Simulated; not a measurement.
# NaCu3O2: one candidate structure

Where does NaCu3O2 go from the start given, MAX phase (312) type (P6_3/mmc, No. 194)?

Program: an electronic-structure code. Level of theory: DFT PBE, scalar-relativistic, plane waves, PAW. These are calculated values, not measurements.

### Step 1. The structure to begin with

The structure is hexagonal, space group P6_3/mmc (No. 194). Conventional cell: a = 3.156 Å, b = 3.156 Å, c = 18.198 Å, α = 90.00°, β = 90.00°, γ = 120.00°. Na (site symmetry -6m2) has 6 Cu at 2.77 Å and 6 Na at 3.16 Å in its first shell of neighbours. Around Cu (site symmetry -3m) lie 6 O at 2.24 Å. Cu (site symmetry 3m) has 3 O at 2.15 Å in its first shell of neighbours. O (site symmetry 3m) is surrounded by 6 Cu at 2.15 to 2.24 Å.

As a file:

```cif
data_structure
_symmetry_space_group_name_H-M 'P 1'
_symmetry_Int_Tables_number 1
_cell_length_a 3.1564
_cell_length_b 3.1564
_cell_length_c 18.1980
_cell_angle_alpha 90.000
_cell_angle_beta 90.000
_cell_angle_gamma 120.000
_cell_volume 157.01
loop_
_atom_site_label
_atom_site_type_symbol
_atom_site_fract_x
_atom_site_fract_y
_atom_site_fract_z
_atom_site_occupancy
Na1 Na 0.00000 0.00000 0.25000 1
Na2 Na 0.00000 0.00000 0.75000 1
Cu1 Cu 0.00000 0.00000 0.50000 1
Cu2 Cu 0.00000 0.00000 0.00000 1
Cu3 Cu 0.33333 0.66667 0.36500 1
Cu4 Cu 0.66667 0.33333 0.86500 1
Cu5 Cu 0.66667 0.33333 0.63500 1
Cu6 Cu 0.33333 0.66667 0.13500 1
O1 O 0.33333 0.66667 0.92800 1
O2 O 0.66667 0.33333 0.42800 1
O3 O 0.66667 0.33333 0.07200 1
O4 O 0.33333 0.66667 0.57200 1
```

### Step 2. A first look at the start

input.yaml reads:

```yaml
crystal:
  lattice:
    - [3.1563699387, 0.0, 0.0]
    - [-1.5781849694, 2.7334965507, 0.0]
    - [0.0, 0.0, 18.1979634905]
  atoms:
    - { symbol: Na, position: [0.0, 0.0, 0.25] }
    - { symbol: Na, position: [0.0, 0.0, 0.75] }
    - { symbol: Cu, position: [0.0, 0.0, 0.5], spin: 1.0 }
    - { symbol: Cu, position: [0.0, 0.0, 0.0], spin: 1.0 }
    - { symbol: Cu, position: [0.3333333333, 0.6666666667, 0.365], spin: 1.0 }
    - { symbol: Cu, position: [0.6666666667, 0.3333333333, 0.865], spin: 1.0 }
    - { symbol: Cu, position: [0.6666666667, 0.3333333333, 0.635], spin: 1.0 }
    - { symbol: Cu, position: [0.3333333333, 0.6666666667, 0.135], spin: 1.0 }
    - { symbol: O, position: [0.3333333333, 0.6666666667, 0.928] }
    - { symbol: O, position: [0.6666666667, 0.3333333333, 0.428] }
    - { symbol: O, position: [0.6666666667, 0.3333333333, 0.072] }
    - { symbol: O, position: [0.3333333333, 0.6666666667, 0.572] }
basis:
  ecutwfc: 420
kpoints:
  mp_grid: { grid: [6, 6, 1] }
hamiltonian:
  xc: pbe
scf:
  occupations: { method: gaussian, width: 0.1 }
  lower_state_search: "off"
output:
  forces: true
  stress: true
  eigenvalues: true
  populations: true
magnetization:
  spin_polarized: true
```

The run is started by

```console
> dft run input.yaml --threads 1 --pin off --max-ram 2560MiB --backend cpu --events-out ev --progress --plain --runs-dir out
```

Log, cut to the lines that bear on the results:

```text
Warning: RAYON_NUM_THREADS=1 ignored (pool sized by the plan → 1); use --threads N
[...]
Pseudopotentials: kind: paw
Pseudopotential: Na, paw, valence charge 9, recommended cutoff 420 eV (normal), Na.paw
Pseudopotential: Cu, paw, valence charge 19, recommended cutoff 420 eV (normal), Cu.paw
Pseudopotential: O, paw, valence charge 6, recommended cutoff 420 eV (normal), O.paw
Functional definition: PBE
[...]
Crystal: 12 atoms, lattice volume = 157.011 Å³
Basis set: ecut = 420 eV, 3025 PW (Γ), exchange–correlation on 48×48×250 points (8 copies of the dense FFT grid, shifted against one another)
Bands: 98, of which v1, the nominal top of the filled ones, is band 78 counted from 1 (77 counted from 0)
Symmetry: 24 space group operations
Space group: P63/mmc (ITA 194), of the structure as read, at distance tolerance 5.4e-5 Å
Magnetic group: BNS 194.263 (UNI 1493), of the structure as read, at distance tolerance 5.4e-5 Å
k-points: 7 of 36
[...]
Starting moments: Σ|m| = 6 μB on 6 of 12 sites
[...]
SCF iter   1: F=—  HF=-44992.775889 eV  |F-HF|=—  |Δ(HF+E_count)|=         —  Δρ=1.16e-1 (↑1.00e-1 ↓1.16e-1)  dr2=1.33e2  dr2_m=6.62e0  M=2.614 μB ∫|m|=2.722 μB  β_m=0.30  ethr=3.10e-3  ⟨swp⟩=5.4  Hψ=4514  notcnv=0  defer=24
[...]
spin=Collinear: Kerker preconditioning applied to the charge; magnetization (m = ρ↑ − ρ↓) channel mixes plain (no charge-response kernel on spin).
[...]
spin-set hold released at iteration 10 (site moments contracting): the magnetisation degrees of freedom join the quasi-Newton model from the next iteration; the mixer history was flushed
[...]
WARN: the starting moments were not kept: the SCF closed with an absolute magnetisation of 1.8e-5 μB, where they sum to 6 μB in size (6 sites). That is at most 0.1 of that sum. Measured as dr2_m measures the in/out step, that magnetisation stands 3.1e-11 eV from none, at or under the [...]
SCF converged after 23 iterations
Magnetization: 0.0000 μB (78.0000 up, 78.0000 down)
Absolute magnetization: 0.0000 μB (∫|ρ↑−ρ↓|, with the PAW one-centre terms)
Spin contamination: 0.0000 ħ² per cell (⟨S²⟩ above its minimum at these occupations)
[...]
Free energy (F): -44984.162553 eV
[...]
E sigma→0 (E₀):  -44984.157348 eV
Entropy (-TS):   -0.010409 eV (-0.867 meV/atom)
Fermi energy:    9.378724 eV
[...]
--- Forces (eV/Å), atoms counted from 1 ---
  atom   1  Na    -0.00000000    -0.00000000     0.00000000
  atom   2  Na    -0.00000000     0.00000000     0.00000000
  atom   3  Cu     0.00000000     0.00000000     0.00000000
  atom   4  Cu    -0.00000000     0.00000000     0.00000000
  atom   5  Cu    -0.00000000     0.00000000     1.28878576
  atom   6  Cu     0.00000000    -0.00000000     1.28878576
  atom   7  Cu     0.00000000    -0.00000000    -1.28878576
  atom   8  Cu    -0.00000000     0.00000000    -1.28878576
[...]
--- Stress (GPa, compression-positive) ---
       -6.427842      -0.000000       0.000000
       -0.000000      -6.427842       0.000000
        0.000000       0.000000      -1.990181
  P = ⅓ Tr σ = -4.9486 GPa (-49.486 kbar)
--- Band table (eV; the first three rows and the last of 14) ---
[...]
--- Löwdin populations: 12 sites ---
  site symbol       q [e]    m [muB]
     0     Na      8.7727    -0.0000
     1     Na      8.7727    -0.0000
     2     Cu     18.0522    -0.0000
     3     Cu     18.0522    -0.0000
     4     Cu     18.4109    -0.0000
     5     Cu     18.4109    -0.0000
     6     Cu     18.4109    -0.0000
     7     Cu     18.4109    -0.0000
     8      O      6.9643     0.0000
     9      O      6.9643     0.0000
    10      O      6.9643     0.0000
    11      O      6.9643     0.0000
  spilling = 0.005444 (of n_electrons = 156.000000)
```

It took 26 s on 1 thread of Arm Neoverse V1, shared host; peak memory 0.56 GiB.

Per atom:

```
atom  Löwdin electrons
 Na1              8.77
 Na2              8.77
 Cu3             18.05
 Cu4             18.05
 Cu5             18.41
 Cu6             18.41
 Cu7             18.41
 Cu8             18.41
  O9              6.96
 O10              6.96
 O11              6.96
 O12              6.96
```

The Löwdin counts miss 0.85 of the 156 electrons, which the atomic orbitals do not span, so they are no charges.

Read-out: pressure -4.9 GPa, largest force 1.29 eV/Å, gap on this mesh none (metal). Stress or forces are large, so a loose relaxation on a coarse mesh comes first.

### Step 3. A loose first relaxation

input.yaml reads:

```yaml
crystal:
  lattice:
    - [3.1563699387, 0.0, 0.0]
    - [-1.5781849694, 2.7334965507, 0.0]
    - [0.0, 0.0, 18.1979634905]
  atoms:
    - { symbol: Na, position: [0.0, 0.0, 0.25] }
    - { symbol: Na, position: [0.0, 0.0, 0.75] }
    - { symbol: Cu, position: [0.0, 0.0, 0.5] }
    - { symbol: Cu, position: [0.0, 0.0, 0.0] }
    - { symbol: Cu, position: [0.3333333333, 0.6666666667, 0.365] }
    - { symbol: Cu, position: [0.6666666667, 0.3333333333, 0.865] }
    - { symbol: Cu, position: [0.6666666667, 0.3333333333, 0.635] }
    - { symbol: Cu, position: [0.3333333333, 0.6666666667, 0.135] }
    - { symbol: O, position: [0.3333333333, 0.6666666667, 0.928] }
    - { symbol: O, position: [0.6666666667, 0.3333333333, 0.428] }
    - { symbol: O, position: [0.6666666667, 0.3333333333, 0.072] }
    - { symbol: O, position: [0.3333333333, 0.6666666667, 0.572] }
basis:
  ecutwfc: 420
kpoints:
  mp_grid: { grid: [6, 6, 1] }
hamiltonian:
  xc: pbe
scf:
  occupations: { method: gaussian, width: 0.1 }
  lower_state_search: "off"
output:
  forces: true
  stress: true
  eigenvalues: true
relax:
  adjacent_minimum: "off"
  f_tol: 0.04
  max_steps: 70
  cell: { stress_tol: 0.4 }
```

The run is started by

```console
> dft run input.yaml --threads 1 --pin off --max-ram 2560MiB --backend cpu --events-out ev --progress --plain --runs-dir out
```

Log:

```text
Warning: RAYON_NUM_THREADS=1 ignored (pool sized by the plan → 1); use --threads N
Engine: dft, aarch64-unknown-linux-gnu
[... 5 set-up lines as earlier in the session ...]
  parameter kappa = 0.804
  parameter beta = 0.06672455060314922
  exchange = pbe_x(kappa = kappa, mu = beta*pi^2/3)
  correlation = pbe_c(beta = beta)
Crystal: 12 atoms, lattice volume = 157.011 Å³
Basis set: ecut = 420 eV, 3025 PW (Γ), exchange–correlation on 48×48×250 points (8 copies of the dense FFT grid, shifted against one another)
Bands: 94, of which v1, the nominal top of the filled ones, is band 78 counted from 1 (77 counted from 0)
[... 2 set-up lines as earlier in the session ...]
k-points: 7 of 36
Non-local potential: Na, projectors of the file, l = 0: 3, l = 1: 2, l = 2: 1
Non-local potential: Cu, projectors of the file, l = 0: 3, l = 1: 2, l = 2: 3, l = 3: 1
Non-local potential: O, projectors of the file, l = 0: 2, l = 1: 2, l = 2: 1
PAW form: soft (Blöchl's): semilocal exchange-correlation on the pseudo side does not see the compensation charge
PAW one-centre angular grid: Na, 110 points (default); XC on 64 Gauss nodes
PAW one-centre angular grid: Cu, 590 points (default); XC on 64 Gauss nodes
PAW one-centre angular grid: O, 110 points (default); XC on 64 Gauss nodes
Initial density: superposition of atomic densities (neutral atoms: chi_scale 0, normalization atom), corrected by the library's trained network
Initial wavefunctions: pseudopotential atomic-orbital guess
Functional: x = pbe(κ = 0.804, μ = 0.2195149727645171), c = pbe(β = 0.06672455060314922)
SCF iter   1: F=—  HF=-44984.167800 eV  |F-HF|=—  |Δ(HF+E_count)|=         —  Δρ=4.59e-3  dr2=2.21e-2  ethr=1.77e-3  ⟨swp⟩=5.4  Hψ=2133  notcnv=0  defer=4
preconditioner: auto → LDOS  [insulator: Δε(μ)=0.174 eV  Ē_g=11.513 eV  σ=0.100 eV  W_gap=0.65  n_scr=68 (ndim 8)  ℏωp=30.2 eV  f_vac=0.022  D(μ)=2.13/eV (n_scr^D=8)  ε∞_Penn≈7.9  β→1.0]
SCF iter   2: F=—  HF=-44984.167835 eV  |F-HF|=—  |Δ(HF+E_count)|=   3.46e-5  Δρ=4.80e-3  dr2=2.56e-2  ethr=1.42e-5  ⟨swp⟩=2.0  Hψ=1148  notcnv=0  defer=22
SCF iter   3: F=—  HF=-44984.169306 eV  |F-HF|=—  |Δ(HF+E_count)|=   1.47e-3  Δρ=5.59e-3  dr2=3.69e-2  ethr=1.42e-5  ⟨swp⟩=2.0  Hψ=1181  notcnv=0  defer=22
SCF iter   4: F=—  HF=-44984.164562 eV  |F-HF|=—  |Δ(HF+E_count)|=   4.74e-3  Δρ=2.90e-3  dr2=9.10e-3  ethr=1.42e-5  ⟨swp⟩=1.7  Hψ=647  notcnv=0  defer=22
SCF iter   5: F=—  HF=-44984.162873 eV  |F-HF|=—  |Δ(HF+E_count)|=   1.69e-3  Δρ=8.10e-4  dr2=7.39e-4  ethr=5.83e-6  ⟨swp⟩=2.0  Hψ=791  notcnv=0  defer=22
SCF iter   6: F=—  HF=-44984.162793 eV  |F-HF|=—  |Δ(HF+E_count)|=   8.04e-5  Δρ=8.94e-5  dr2=1.31e-5  ethr=4.74e-7  ⟨swp⟩=2.0  Hψ=680  notcnv=0  defer=22
SCF iter   7: F=—  HF=-44984.162553 eV  |F-HF|=—  |Δ(HF+E_count)|=   2.41e-4  Δρ=1.36e-5  dr2=6.18e-8  ethr=6.41e-11  ⟨swp⟩=8.0  Hψ=3180  notcnv=0
SCF iter   8: F=-44984.162553 eV  HF=-44984.162553 eV  |F-HF|=1.02e-8  |Δ(HF+E_count)|=   2.12e-7  Δρ=5.22e-6  dr2=2.53e-8  ethr=3.96e-11  ⟨swp⟩=3.0  Hψ=1961  notcnv=0
SCF 1 converged in 8 iterations: F = -44984.162553 eV  dr2 = 2.53e-8
relax step   1: F+E_penalty+E_count = -44984.16255273 eV  Δ(F+E_penalty+E_count) = +0.000e0 eV  max|allowed force component| = 1.289e0 eV/Å  Δτ_max = 0.0000 Å  P = -4.949 GPa  Ω = 157.011 Å³  (8 SCF iters, dr2 threshold 1.00e-7 eV, accepted)
[... from here on, the SCF cycles and remarks between the steps are left out ...]
relax step   2: F+E_penalty+E_count = -44984.88668833 eV  Δ(F+E_penalty+E_count) = -7.241e-1 eV  max|allowed force component| = 4.359e-1 eV/Å  Δτ_max = 0.1639 Å  P = -2.767 GPa  Ω = 157.404 Å³  energy of the carried Pulay correction = -9.420e-4 eV  (8 SCF iters, dr2 threshold 1.20e-6 eV, accepted)
relax step   3: F+E_penalty+E_count = -44985.01866152 eV  Δ(F+E_penalty+E_count) = -1.320e-1 eV  max|allowed force component| = 2.613e-1 eV/Å  Δτ_max = 0.0917 Å  P = +1.640 GPa  Ω = 153.784 Å³  energy of the carried Pulay correction = +7.811e-3 eV  (9 SCF iters, dr2 threshold 1.20e-6 eV, accepted)
relax step   4: F+E_penalty+E_count = -44985.03514796 eV  Δ(F+E_penalty+E_count) = -1.649e-2 eV  max|allowed force component| = 5.907e-2 eV/Å  Δτ_max = 0.0242 Å  P = -0.504 GPa  Ω = 155.659 Å³  energy of the carried Pulay correction = +3.252e-3 eV  (8 SCF iters, dr2 threshold 1.20e-6 eV, accepted)
relax step   5: F+E_penalty+E_count = -44985.04284409 eV  Δ(F+E_penalty+E_count) = -7.696e-3 eV  max|allowed force component| = 2.286e-2 eV/Å  Δτ_max = 0.0144 Å  P = -0.045 GPa  Ω = 154.415 Å³  energy of the carried Pulay correction = +6.271e-3 eV  (8 SCF iters, dr2 threshold 9.65e-7 eV, accepted)
relax step   6: F+E_penalty+E_count = -44985.05079658 eV  Δ(F+E_penalty+E_count) = -7.952e-3 eV  max|allowed force component| = 2.377e-2 eV/Å  Δτ_max = 0.0000 Å  P = +0.059 GPa  Ω = 154.415 Å³  stress off target by 6.03e-1 GPa  SCF on the basis re-selected at this cell (its energy is not comparable with the rows above)  (8 SCF iters)
relax step   7: F+E_penalty+E_count = -44985.05717018 eV  Δ(F+E_penalty+E_count) = -6.374e-3 eV  max|allowed force component| = 1.408e-2 eV/Å  Δτ_max = 0.0089 Å  P = -0.071 GPa  Ω = 154.017 Å³  energy of the carried Pulay correction = +1.077e-3 eV  (7 SCF iters, dr2 threshold 9.08e-7 eV, accepted)
relax step   8: F+E_penalty+E_count = -44985.05615917 eV  Δ(F+E_penalty+E_count) = +1.011e-3 eV  max|allowed force component| = 1.432e-2 eV/Å  Δτ_max = 0.0000 Å  P = -0.078 GPa  Ω = 154.017 Å³  stress off target by 1.39e-1 GPa  SCF on the basis re-selected at this cell (its energy is not comparable with the rows above)  (6 SCF iters)
basis re-selected at this cell: Δ(F+E_penalty+E_count) = +1.011e-3 eV, ΔP = -0.007 GPa vs the last step (what re-selecting the basis moved, of the pressure what is left beyond the Pulay correction that the steps carried, after the strain that the cell walked since its last selection, with what the two solves' SCF thresholds leave and, on support functions, any second-order correction that the steps lacked; it is no measure of the basis error at this ecutwfc). This SCF's stress stands 1.39e-1 GPa from its target on what of the cell is left free (relax.cell.stress_tol is 4.00e-1 GPa) and its largest allowed force component is 1.43e-2 eV/Å (relax.f_tol is 4.00e-2 eV/Å): within both
SCF converged after 6 iterations
Free energy (F): -44985.056159 eV
Harris-Foulkes:  -44985.056159 eV  (|F-HF|=2.19e-9)
Internal energy: -44985.050589 eV  (E = F + TS)
E sigma→0 (E₀):  -44985.053374 eV
Entropy (-TS):   -0.005570 eV (-0.464 meV/atom)
Fermi energy:    9.985574 eV
--- Per-component energies (eV) ---
  E_band       = -3150.021555
  E_kinetic    = 2723.390810
  E_local      = -39285.564186  (includes V_loc(G=0)·N_el)
  E_nonlocal   = 2810.789724
  E_hartree    = 17373.965128
  E_xc         = -897.120186
  E_vxc        = -1152.497710  (∫ρ·V_xc dr)
  E_paw        = -11168.653274  (= ΣΔE_a)
  E_vpaw       = -2994.077954  (= ΣTr[D̂ρ^β])
  E_aug_tail   = 0.010346  (compensation charges beyond the density's cutoff)
  E_ewald      = -16541.868950
  E_smearing   = -0.005570  (= −TS)
  E_closure    = -0.000000  (closes the sum)
  Σ components = -44985.056159   (vs F -44985.056159, Δ=0.00e0)
--- Forces (eV/Å), atoms counted from 1 ---
  atom   1  Na     0.00000000     0.00000000     0.00000000
  atom   2  Na    -0.00000000    -0.00000000    -0.00000000
  atom   3  Cu     0.00000000     0.00000000     0.00000000
  atom   4  Cu    -0.00000000    -0.00000000     0.00000000
  atom   5  Cu     0.00000000    -0.00000000    -0.00240198
  atom   6  Cu    -0.00000000     0.00000000    -0.00240198
  atom   7  Cu    -0.00000000     0.00000000     0.00240198
  atom   8  Cu     0.00000000    -0.00000000     0.00240198
  atom   9  O      0.00000000    -0.00000000     0.01431697
  atom  10  O      0.00000000     0.00000000     0.01431697
  atom  11  O     -0.00000000     0.00000000    -0.01431697
  atom  12  O     -0.00000000    -0.00000000    -0.01431697
  max |Σ_I F_I| component: 6.51e-17 eV/Å
--- Stress (GPa, compression-positive) ---
       -0.138936      -0.000000      -0.000000
       -0.000000      -0.138936      -0.000000
       -0.000000       0.000000       0.043474
  P = ⅓ Tr σ = -0.0781 GPa (-0.781 kbar)
--- Band table (eV; the first three rows and the last of 7) ---
  k-point 0: bands = ["-101.9275", "-101.9275", "-101.8586", "-101.8586", "-101.8586", "-101.8586", "-59.3536", "-59.3536", "-59.3530", "-59.3530", "-59.3289", "-59.3289", "-59.3289", "-59.3289", "-59.2919", "-59.2919", "-59.1954", "-59.1954", "-59.1954", "-59.1954", "-59.1954", "-59.1954", "-59.1954", "-59.1954", "-42.5479", "-42.5479", "-14.4185", "-14.4185", "-14.4078", "-14.4078", "-14.4078", "-14.4078", "-9.2368", "-9.2365", "-8.6383", "-8.6379", "3.0157", "3.0770", "4.4508", "4.7275", "5.4529", "5.4529", "5.4530", "5.4530", "6.1112", "6.3387", "6.3387", "6.3390", "6.3390", "6.6725", "7.5420", "7.6613", "7.7898", "7.8080", "7.8080", "7.8084", "7.8084", "7.8312", "8.0418", "8.0418", "8.0419", "8.0419", "8.1033", "8.1033", "8.1049", "8.1049", "8.3063", "8.3063", "8.3073", "8.3073", "8.6751", "8.6946", "8.7104", "9.2703", "9.3772", "9.3772", "9.3775", "9.3775", "10.3924", "10.3924", "10.3925", "10.3925", "11.4949", "12.7270", "13.1641", "14.7733", "15.4405", "16.5307", "19.3832", "21.0624", "21.4793", "23.8056", "23.8056", "24.0075"]
[... 3 lines left out ...]
--- Relaxed structure (6 steps of the walk, 6 accepted, 2 SCFs on fresh bases) ---
  F+E_penalty+E_count = -44985.05615917 eV   max|allowed force component| = 1.432e-2 eV/Å   (the final SCF, on the basis selected at the relaxed cell)
  cell:  # Å, volume = 154.0171 Å³
    - [3.0175347723135473, 2.7597618763055993e-11, 0.0]
    - [-1.508767386180674, 2.6132617696126252, 0.0]
    - [0.0, 0.0, 19.53142208747562]
  atoms:
    - { symbol: Na, position: [5.449627386668769e-33, -1.1160539909000487e-33, 0.25000000000000006] }
    - { symbol: Na, position: [-9.392165688054832e-33, 1.7022117852567422e-33, 0.7500000000000001] }
    - { symbol: Cu, position: [5.437538573097212e-34, 3.4004999341845415e-34, 0.5000000000000001] }
    - { symbol: Cu, position: [4.728756662853165e-34, 1.1693728615253173e-34, 1.2710019095505904e-19] }
    - { symbol: Cu, position: [0.3333333333333333, 0.6666666666666666, 0.3765303287139766] }
    - { symbol: Cu, position: [0.6666666666666667, 0.3333333333333333, 0.8765303287139767] }
    - { symbol: Cu, position: [0.6666666666666667, 0.3333333333333333, 0.6234696712860235] }
    - { symbol: Cu, position: [0.3333333333333333, 0.6666666666666666, 0.12346967128602347] }
    - { symbol: O, position: [0.3333333333333333, 0.6666666666666666, 0.9368374385947956] }
    - { symbol: O, position: [0.6666666666666667, 0.3333333333333333, 0.43683743859479535] }
    - { symbol: O, position: [0.6666666666666667, 0.3333333333333333, 0.06316256140520468] }
    - { symbol: O, position: [0.3333333333333333, 0.6666666666666666, 0.5631625614052048] }
```

Run time: 61 s. Hardware: 1 thread of Arm Neoverse V1, shared host; peak memory 0.48 GiB.

The steps of the relaxation:

| step | E - E(step 1) (eV/cell) | largest force component (eV/Å) | pressure (GPa) | volume (Å³) |
| --- | --- | --- | --- | --- |
| 1 | 0.0000 | 1.2888 | -4.95 | 157.01 |
| 2 | -0.7241 | 0.4359 | -2.77 | 157.40 |
| 3 | -0.8561 | 0.2613 | 1.64 | 153.78 |
| 4 | -0.8726 | 0.0591 | -0.50 | 155.66 |
| 5 | -0.8803 | 0.0229 | -0.05 | 154.41 |
| 6 | -0.8882 | 0.0238 | 0.06 | 154.41 |
| 7 | -0.8946 | 0.0141 | -0.07 | 154.02 |
| 8 | -0.8936 | 0.0143 | -0.08 | 154.02 |

Step 1 is the start. Steps 6, 8 each repeat the geometry before them on a plane-wave basis chosen anew, so the energy can jump there without any move.

|  | before | after | change |
| --- | --- | --- | --- |
| a (Å) | 3.156 | 3.018 | -4.4 % |
| b (Å) | 3.156 | 3.018 | -4.4 % |
| c (Å) | 18.198 | 19.531 | +7.3 % |
| volume (Å³/atom) | 13.08 | 12.83 | -1.9 % |
| shortest distance (Å) | 2.153 | 2.103 | -2.3 % |
| space group (0.01 Å) | P6_3/mmc | P6_3/mmc | same |

Forces and stress were held to the start's 24 operations: a distortion of lower symmetry was not tested.

[end of part 1 of 2]
